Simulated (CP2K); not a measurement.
# PBE/TZV2P-MOLOPT-PBE-GTH run of H2 (SMILES [H][H])

Aim: the vertical singlet–triplet gap of H2 at PBE/TZV2P-MOLOPT-PBE-GTH, from 2 runs. 

Program for the calculation: CP2K 2026.2.

## 1. Starting point

H2 has 2 atoms, charge 0, and is taken as a singlet. SMILES: `[H][H]`. The shape is that of a PBE0-D4/def2-TZVP optimisation.

Bond lengths: H1–H2 0.746 Å.

## 2. A single-point energy at PBE/TZV2P-MOLOPT-PBE-GTH

File molecule.xyz:

```xyz
2

H      0.319300    -0.099200     0.165500
H     -0.319300     0.099200    -0.165500
```

File run.inp:

```
&GLOBAL
    PROJECT run
    RUN_TYPE ENERGY
    PRINT_LEVEL MEDIUM
&END GLOBAL

&FORCE_EVAL
    METHOD QUICKSTEP
    &DFT
        BASIS_SET_FILE_NAME BASIS_MOLOPT_UZH
        POTENTIAL_FILE_NAME POTENTIAL_UZH
        CHARGE 0
        MULTIPLICITY 1
        &QS
            METHOD GPW
            EPS_DEFAULT 1.0E-10
        &END QS
        &MGRID
            CUTOFF 400
            REL_CUTOFF 50
            NGRIDS 4
        &END MGRID
        &POISSON
            PERIODIC NONE
            POISSON_SOLVER WAVELET
        &END POISSON
        &SCF
            SCF_GUESS ATOMIC
            EPS_SCF 1.0E-06
            MAX_SCF 30
            &OT ON
                MINIMIZER CG
                PRECONDITIONER FULL_SINGLE_INVERSE
            &END OT
            &OUTER_SCF
                EPS_SCF 1.0E-06
                MAX_SCF 8
            &END OUTER_SCF
        &END SCF
        &XC
            &XC_FUNCTIONAL PBE
            &END XC_FUNCTIONAL
        &END XC
        &PRINT
            &MOMENTS
                PERIODIC F
                REFERENCE COM
                MAX_MOMENT 1
            &END MOMENTS
            &MO_CUBES
                NLUMO 5
                NHOMO -1
                WRITE_CUBE F
            &END MO_CUBES
            &HIRSHFELD OFF
            &END HIRSHFELD
        &END PRINT
    &END DFT
    &SUBSYS
        &CELL
            ABC [angstrom] 10.6 10.6 10.6
            PERIODIC NONE
        &END CELL
        &TOPOLOGY
            COORD_FILE_NAME molecule.xyz
            COORD_FILE_FORMAT XYZ
            &CENTER_COORDINATES
            &END CENTER_COORDINATES
        &END TOPOLOGY
        &KIND H
            BASIS_SET TZV2P-MOLOPT-PBE-GTH-q1
            POTENTIAL GTH-PBE-q1
        &END KIND
    &END SUBSYS
&END FORCE_EVAL
```

The run is started by

```sh
$ OMP_NUM_THREADS=1 cp2k.psmp run.inp > run.out
```

The program printed:

```text
CP2K| version string:                                       CP2K version 2026.2
[...]
 GLOBAL| Method name                                                        CP2K
[...]
 GLOBAL| Run type                                                         ENERGY
[...]
 DFT| Spin restricted Kohn-Sham (RKS) calculation                            RKS
 DFT| Multiplicity                                                             1
[...]
 DFT| Charge                                                                   0
[...]
 FUNCTIONAL| PBE:
 QS| Method:                                                                 GPW
[...]
 QS| Density cutoff [a.u.]:                                                200.0
[...]
 QS| Relative density cutoff [a.u.]:                                        25.0
[...]
                             - Atoms:                                          2
[...]
                             - Spherical basis functions:                     28
[...]
 Number of electrons:                                                          2
[...]
     1 OT CG       0.80E-01    5.0     0.19289667        -1.0540882346 -1.05E+00
[...]
     8 OT CG       0.20E+00    3.2     0.00000067        -1.1656553389 -4.53E-11
  *** SCF run converged in     8 steps ***
[...]
  Overlap energy of the core charge distribution:               0.00000047385901
  Self energy of the core charge distribution:                 -2.81260610747607
  Core Hamiltonian energy:                                      0.98143246625566
  Hartree energy:                                               1.35691500948067
  Exchange-correlation energy:                                 -0.69139718099898
  Total energy:                                                -1.16565533887972
[...]
                     Mulliken Population Analysis
 #  Atom  Element  Kind  Atomic population                           Net charge
       1     H        1          0.999999                              0.000001
       2     H        1          1.000001                             -0.000001
 # Total charge                              2.000000                  0.000000
[...]
  Dipole moment [Debye]
    X=  0.9156022E-06 Y= -0.2840489E-06 Z=  0.4745165E-06  Total=      0.0000011
[...]
 HOMO - LUMO gap [eV] :   11.966133
 ENERGY| Total FORCE_EVAL ( QS ) energy [hartree]             -1.165655338879722
[...]
```

It took 45 s on 1 thread of Intel Xeon at 2.70GHz, shared host; peak memory 0.82 GiB.

## 3. The triplet at the same level

File mol.inp:

```
&FORCE_EVAL
   METHOD QUICKSTEP
   &DFT
      BASIS_SET_FILE_NAME BASIS_MOLOPT_UZH
      POTENTIAL_FILE_NAME POTENTIAL_UZH
      MULTIPLICITY 3
      SPIN_POLARIZED T
      # Quickstep
      &QS
         METHOD GPW
         EPS_DEFAULT 1.0E-10
      &END QS
      &MGRID
         CUTOFF 400
         REL_CUTOFF 50
         NGRIDS 4
      &END MGRID
      # cluster boundary conditions
      &POISSON
         PERIODIC NONE
         POISSON_SOLVER WAVELET
      &END POISSON
      # SCF settings
      &SCF
         SCF_GUESS ATOMIC
         EPS_SCF 1.0E-06
         MAX_SCF 150
         ADDED_MOS 10
         &DIAGONALIZATION
            ALGORITHM STANDARD
         &END DIAGONALIZATION
         &MIXING
            METHOD BROYDEN_MIXING
            ALPHA 0.3
            NBUFFER 8
         &END MIXING
      &END SCF
      &XC
         &XC_FUNCTIONAL PBE
         &END XC_FUNCTIONAL
      &END XC
      &PRINT
         &MOMENTS
            PERIODIC F
            REFERENCE COM
            MAX_MOMENT 1
         &END MOMENTS
         &MO ON
            ENERGIES T
            OCCUPATION_NUMBERS T
            NDIGITS 6
            &EACH
               QS_SCF 0
            &END EACH
            ADD_LAST NUMERIC
         &END MO
         &HIRSHFELD OFF
         &END HIRSHFELD
      &END PRINT
   &END DFT
   # structure
   &SUBSYS
      # box in angstrom
      &CELL
         ABC 10.6 10.6 10.6
         PERIODIC NONE
      &END CELL
      &COORD
         UNIT bohr
         H      0.6033896    -0.1874608     0.3127497
         H     -0.6033896     0.1874608    -0.3127497
      &END COORD
      &TOPOLOGY
         &CENTER_COORDINATES
         &END CENTER_COORDINATES
      &END TOPOLOGY
      &KIND H
         BASIS_SET TZV2P-MOLOPT-PBE-GTH-q1
         POTENTIAL GTH-PBE-q1
      &END KIND
   &END SUBSYS
&END FORCE_EVAL

&GLOBAL
   PROJECT mol
   RUN_TYPE ENERGY
   PRINT_LEVEL MEDIUM
&END GLOBAL
```

The run is started by

```sh
$ OMP_NUM_THREADS=1 cp2k.psmp -i mol.inp -o mol.out
```

The program printed:

```text
CP2K| version string:                                       CP2K version 2026.2
[...]
 GLOBAL| Method name                                                        CP2K
[...]
 GLOBAL| Run type                                                         ENERGY
[...]
 DFT| Spin unrestricted (spin-polarized) Kohn-Sham calculation               UKS
 DFT| Multiplicity                                                             3
[...]
 DFT| Charge                                                                   0
[...]
 FUNCTIONAL| PBE:
 QS| Method:                                                                 GPW
[...]
 QS| Density cutoff [a.u.]:                                                200.0
[...]
 QS| Relative density cutoff [a.u.]:                                        25.0
[...]
                             - Atoms:                                          2
[...]
                             - Spherical basis functions:                     28
[...]
 Number of electrons:                                                          2
[...]
     1 NoMix/Diag. 0.30E+00    5.4     0.94504091        -1.0623759533 -1.06E+00
[...]
    15 Broy./Diag. 0.30E+00    6.7     0.00000059        -0.7824576178 -1.08E-06
  *** SCF run converged in    15 steps ***
[...]
  Overlap energy of the core charge distribution:               0.00000047385826
  Self energy of the core charge distribution:                 -2.81260610747607
  Core Hamiltonian energy:                                      1.11190281371944
  Hartree energy:                                               1.58661385829273
  Exchange-correlation energy:                                 -0.66836865623625
  Total energy:                                                -0.78245761784189
[...]
  Ideal and single determinant S**2 :                    2.000000       2.000000
[...]
                     Mulliken Population Analysis
 #  Atom  Element  Kind  Atomic population (alpha,beta) Net charge  Spin moment
       1     H        1         1.000000     0.000000    -0.000000     1.000000
       2     H        1         1.000000     0.000000     0.000000     1.000000
 # Total charge and spin        2.000000     0.000000    -0.000000     2.000000
[...]
  Dipole moment [Debye]
    X= -0.8201146E-07 Y=  0.2547551E-07 Z= -0.2413794E-07  Total=      0.0000001
 ENERGY| Total FORCE_EVAL ( QS ) energy [hartree]             -0.782457617841891
[...]
```

Run time: 93 s. Hardware: 1 thread of Intel Xeon at 2.70GHz, shared host; peak memory 2.3 GiB.

## 4. Results

Level: PBE/TZV2P-MOLOPT-PBE-GTH.

```
                                        quantity        value
                           singlet: total energy  -1.16566 Eh
                          singlet: dipole moment       0.00 D
                            singlet: HOMO energy    -10.28 eV
                            singlet: LUMO energy      1.69 eV
                          singlet: HOMO–LUMO gap     11.97 eV
                           triplet: total energy  -0.78246 Eh
                          triplet: dipole moment       0.00 D
     triplet: HOMO energy (highest over α and β)     -1.55 eV
                                   triplet: ⟨S²⟩        2.000
vertical energy of the triplet above the singlet    10.427 eV
```

In words: At this shape the triplet lies 10.43 eV (240 kcal/mol) above the singlet.
